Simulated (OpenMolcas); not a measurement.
**AgBr (SMILES [Br][Ag]), step by step**

Aim: a series of 9 runs (UHF/ANO-R1, CASSCF(8,8)/ANO-R1, DMRG(8,8)/ANO-R1) of AgBr. The setting varied is the bond dimension. 

The results are computed with OpenMolcas 26.06.

### Step 1. The molecule

AgBr: 2 atoms, total charge 0, spin state singlet. SMILES: `[Br][Ag]`. Geometry: relaxed at PBE0-D4/def2-TZVP.

Bond lengths: Br1–Ag2 2.409 Å.

### Step 2. A single-point energy at UHF/ANO-R1 (sfX2C, RICD fitting, scramble 0.25) (run 1)

The input, step1.inp:

```
&GATEWAY
Coord
2
bohr
Br     1.96531517    -0.74341826     0.98095683
Ag    -1.90956825     0.62965674    -0.97320895
Basis = ANO-R1
Group = NoSym
RICD
&SEWARD
&SCF
UHF
Scramble = 0.25
PrOrbitals = 0
```

Run with:

```console
export MOLCAS_MEM=1860
pymolcas step1.inp > step1.log
```

Output:

```text
--- Start Module: gateway ---
[...]
--- Stop Module: gateway /rc=_RC_ALL_IS_WELL_ ---
[...]
--- Start Module: seward ---
[...]
      Basis functions           79
--- Stop Module: seward /rc=_RC_ALL_IS_WELL_ ---
[...]
--- Start Module: scf ---
[...]
       Convergence after  14 Iterations
[...]
::    Total SCF energy                              -7917.4369097105
[...]
      Total spin, S                                     0.0000000003
[...]
      Total electronic charge=   82.000000
      Total            charge=   -0.000000
[...]
      Dipole Moment (debye):
      Origin of the operator (angstrom)=   -0.1397    0.0246   -0.0758
                   X= -5.9374E+00               Y=  2.1039E+00               Z= -2.9943E+00           Total=  6.9746E+00
      Quadrupole Moment (debye*angstrom):
[...]
--- Stop Module: scf /rc=_RC_ALL_IS_WELL_ ---
[...]
```

Run time: 17 s. Hardware: 1 thread of Arm Neoverse V1, shared host; peak memory 0.27 GiB.

### Step 3. The energy at CASSCF(8,8)/ANO-R1 (sfX2C, RICD fitting) (run 2)

The input, step2.input:

```
>>> EXPORT MOLCAS_PRINT=2
&GATEWAY
Coord
2
bohr
Br     1.96531517    -0.74341826     0.98095683
Ag    -1.90956825     0.62965674    -0.97320895
Basis=ANO-R1
Group=NoSym
RICD
&SEWARD
&RASSCF
FileOrb=$CurrDir/step1.UnaOrb
Spin=1
Nactel=8 0 0
Inactive=37
Ras2=8
OrbListing=Nothing
OrbAppear=Compact
```

Run with:

```console
export MOLCAS_MEM=1860
pymolcas step2.input > step2.log
```

Output:

```text
--- Start Module: gateway ---
[...]
--- Stop Module: gateway /rc=_RC_ALL_IS_WELL_ ---
[...]
--- Start Module: seward ---
[...]
      Basis functions           79
--- Stop Module: seward /rc=_RC_ALL_IS_WELL_ ---
[...]
--- Start Module: rasscf ---
[...]
      Number of active orbitals                  8
[...]
      Spin quantum number                      0.0
[...]
      Active orbitals                            8
[...]
      Number of CSFs                          1764
[...]
      Number of root(s) required                 1
[...]
      Convergence after 61 iterations
[...]
      printout of CI-coefficients larger than  0.05 for root  1
      energy=   -7917.497894
      conf/sym  11111111     Coeff  Weight
             1  22220000   0.98397 0.96819
            63  22020020  -0.05772 0.00333
           147  u2u200dd   0.06729 0.00453
           148  uu22dd00  -0.06690 0.00448
      Natural orbitals and occupation numbers for root  1
      sym 1:   1.974234   1.982040   1.980931   1.998408   0.015489   0.015467   0.017826   0.015604
      ************************************************************************************************************************
      *                                                    Final results                                                     *
[...]
::    RASSCF root number  1 Total energy:  -7917.49789384
[...]
      Total electronic charge=   82.000000
      Total            charge=   -0.000000
[...]
      Dipole Moment (debye):
      Origin of the operator (angstrom)=   -0.1397    0.0246   -0.0758
                   X= -5.9419E+00               Y=  2.1054E+00               Z= -2.9966E+00           Total=  6.9798E+00
      Quadrupole Moment (debye*angstrom):
[...]
--- Stop Module: rasscf /rc=_RC_ALL_IS_WELL_ ---
[...]
```

Wall time 31 s (1 thread of Arm Neoverse V1, shared host); peak memory 0.27 GiB.

Runs 3 to 7 aren't shown in full; the table further down has their settings and results.

### Step 4. A single-point energy at DMRG(8,8)/ANO-R1 (sfX2C, RICD fitting, bond dimension 64) (run 8)

The input, step8.inp:

```
* AgBr DMRG-SCF

&gateway
 coord
 2
 bohr
 Br     1.96531517    -0.74341826     0.98095683
 Ag    -1.90956825     0.62965674    -0.97320895
 basis
 ANO-R1
 group
 NoSym
 ricd

&seward

&rasscf
 fileorb
 $CurrDir/step2.RasOrb
 spin
 1
 nactel
 8 0 0
 inactive
 37
 ras2
 8
 orblisting
 Nothing
 orbappear
 Compact
 dmrg
 rginput
 nsweeps = 6
 max_bond_dimension = 64
 EndRG
```

Run with:

```console
export MOLCAS_MEM=1860
pymolcas step8.inp > step8.log
```

Output:

```text
--- Start Module: gateway ---
[...]
--- Stop Module: gateway /rc=_RC_ALL_IS_WELL_ ---
[...]
--- Start Module: seward ---
[...]
      Basis functions           79
--- Stop Module: seward /rc=_RC_ALL_IS_WELL_ ---
[...]
--- Start Module: rasscf ---
[...]
      Number of active orbitals                  8
[...]
      Spin quantum number                      0.0
[...]
      Active orbitals                            8
[...]
      Jacobi-Davidson threshold                   0.100E-10
[...]
      Number of root(s) required                 1
[...]
      Convergence after  4 iterations
[...]
      Natural orbitals and occupation numbers for root  1
      sym 1:   1.974237   1.982039   1.980934   1.998408   0.015488   0.015467   0.017825   0.015603
      ************************************************************************************************************************
      *                                                    Final results                                                     *
[...]
::    RASSCF root number  1 Total energy:  -7917.49789299
[...]
      Total electronic charge=   82.000000
      Total            charge=   -0.000000
[...]
      Dipole Moment (debye):
      Origin of the operator (angstrom)=   -0.1397    0.0246   -0.0758
                   X= -5.9419E+00               Y=  2.1055E+00               Z= -2.9966E+00           Total=  6.9799E+00
      Quadrupole Moment (debye*angstrom):
[...]
--- Stop Module: rasscf /rc=_RC_ALL_IS_WELL_ ---
[...]
```

It took 31 s on 1 thread of Arm Neoverse V1, shared host; peak memory 0.27 GiB.

### Step 5. The energy at DMRG(8,8)/ANO-R1 (sfX2C, RICD fitting, bond dimension 128) (run 9)

The input, step9.inp:

```
&GATEWAY
 Coord
 2
 bohr
 Br     1.96531517    -0.74341826     0.98095683
 Ag    -1.90956825     0.62965674    -0.97320895
 Basis=ANO-R1
 Group=NoSym
 RICD

&SEWARD

&RASSCF
 FileOrb=$CurrDir/step2.RasOrb
 Spin=1
 Nactel=8 0 0
 Inactive=37
 Ras2=8
 OrbListing=Nothing
 OrbAppear=Compact
 DMRG
 RGInput
 nsweeps = 6
 max_bond_dimension = 128
 EndRG
```

Run with:

```console
export MOLCAS_MEM=1860
pymolcas step9.inp > step9.log
```

Output:

```text
--- Start Module: gateway ---
[...]
--- Stop Module: gateway /rc=_RC_ALL_IS_WELL_ ---
[...]
--- Start Module: seward ---
[...]
      Basis functions           79
--- Stop Module: seward /rc=_RC_ALL_IS_WELL_ ---
[...]
--- Start Module: rasscf ---
[...]
      Number of active orbitals                  8
[...]
      Spin quantum number                      0.0
[...]
      Active orbitals                            8
[...]
      Jacobi-Davidson threshold                   0.100E-10
[...]
      Number of root(s) required                 1
[...]
      Convergence after  4 iterations
[...]
      Natural orbitals and occupation numbers for root  1
      sym 1:   1.974234   1.982040   1.980932   1.998408   0.015489   0.015467   0.017826   0.015604
      ************************************************************************************************************************
      *                                                    Final results                                                     *
[...]
::    RASSCF root number  1 Total energy:  -7917.49789384
[...]
      Total electronic charge=   82.000000
      Total            charge=   -0.000000
[...]
      Dipole Moment (debye):
      Origin of the operator (angstrom)=   -0.1397    0.0246   -0.0758
                   X= -5.9420E+00               Y=  2.1055E+00               Z= -2.9966E+00           Total=  6.9800E+00
      Quadrupole Moment (debye*angstrom):
[...]
--- Stop Module: rasscf /rc=_RC_ALL_IS_WELL_ ---
[...]
```

It took 30 s on 1 thread of Arm Neoverse V1, shared host; peak memory 0.27 GiB.

### Step 6. Overview of the runs

```tsv
run	level	bond dimension	scramble	energy (Eh)	dipole moment (D) of the reference	wall time
1	UHF/ANO-R1 (sfX2C, RICD fitting, scramble 0.25)	–	0.25	-7917.436910	6.97	17 s
2	CASSCF(8,8)/ANO-R1 (sfX2C, RICD fitting)	–	–	-7917.497894	6.98	31 s
3	DMRG(8,8)/ANO-R1 (sfX2C, RICD fitting, bond dimension 2)	2	–	-7917.468798	6.97	29 s
4	DMRG(8,8)/ANO-R1 (sfX2C, RICD fitting, bond dimension 4)	4	–	-7917.481674	6.98	55 s
5	DMRG(8,8)/ANO-R1 (sfX2C, RICD fitting, bond dimension 8)	8	–	-7917.492083	6.99	2.9 min
6	DMRG(8,8)/ANO-R1 (sfX2C, RICD fitting, bond dimension 16)	16	–	-7917.495790	6.97	39 s
7	DMRG(8,8)/ANO-R1 (sfX2C, RICD fitting, bond dimension 32)	32	–	-7917.497855	6.98	29 s
8	DMRG(8,8)/ANO-R1 (sfX2C, RICD fitting, bond dimension 64)	64	–	-7917.497893	6.98	31 s
9	DMRG(8,8)/ANO-R1 (sfX2C, RICD fitting, bond dimension 128)	128	–	-7917.497894	6.98	30 s
```

Convergence of the total energy of singlet AgBr with the bond dimension, against the last point:

```tsv
bond dimension	from the last (mEh)	wall time
2	+29.096	29 s
4	+16.220	55 s
8	+5.810	2.9 min
16	+2.104	39 s
32	+0.038	29 s
64	+0.001	31 s
128	+0.000	30 s
```

Convergence of the dipole moment (CASSCF density) of singlet AgBr with the bond dimension, against the last point:

```tsv
bond dimension	from the last (D)	wall time
2	-0.0096	29 s
4	-0.0042	55 s
8	+0.0085	2.9 min
16	-0.0064	39 s
32	-0.0041	29 s
64	-0.0001	31 s
128	+0.0000	30 s
```

### Step 7. What came out

| quantity | value |
| --- | --- |
| run 9, DMRG(8,8)/ANO-R1: total energy | -7917.49789 Eh |
| run 9, DMRG(8,8)/ANO-R1: dipole moment (CASSCF density) | 6.98 D |

**Reading.** For the total energy of singlet AgBr to stay within 10 mEh of the last point, 8 is the first point of the series from which all later ones do (2.9 min against 30 s). For the total energy of singlet AgBr to stay within 2 mEh of the last point, 32 is the first point of the series from which all later ones do (29 s against 30 s). For the dipole moment (CASSCF density) of singlet AgBr to stay within 0.005 D of the last point, 32 is the first point of the series from which all later ones do (29 s against 30 s). Below the UHF energy at the same shape and in the same basis (ANO-R1): CASSCF(8,8) -61.0 mEh; DMRG(8,8) -61.0 mEh. Active-space methods hold only the correlation inside their space unless a perturbation or CI step follows. All runs together took 7.3 min, the longest 2.9 min.
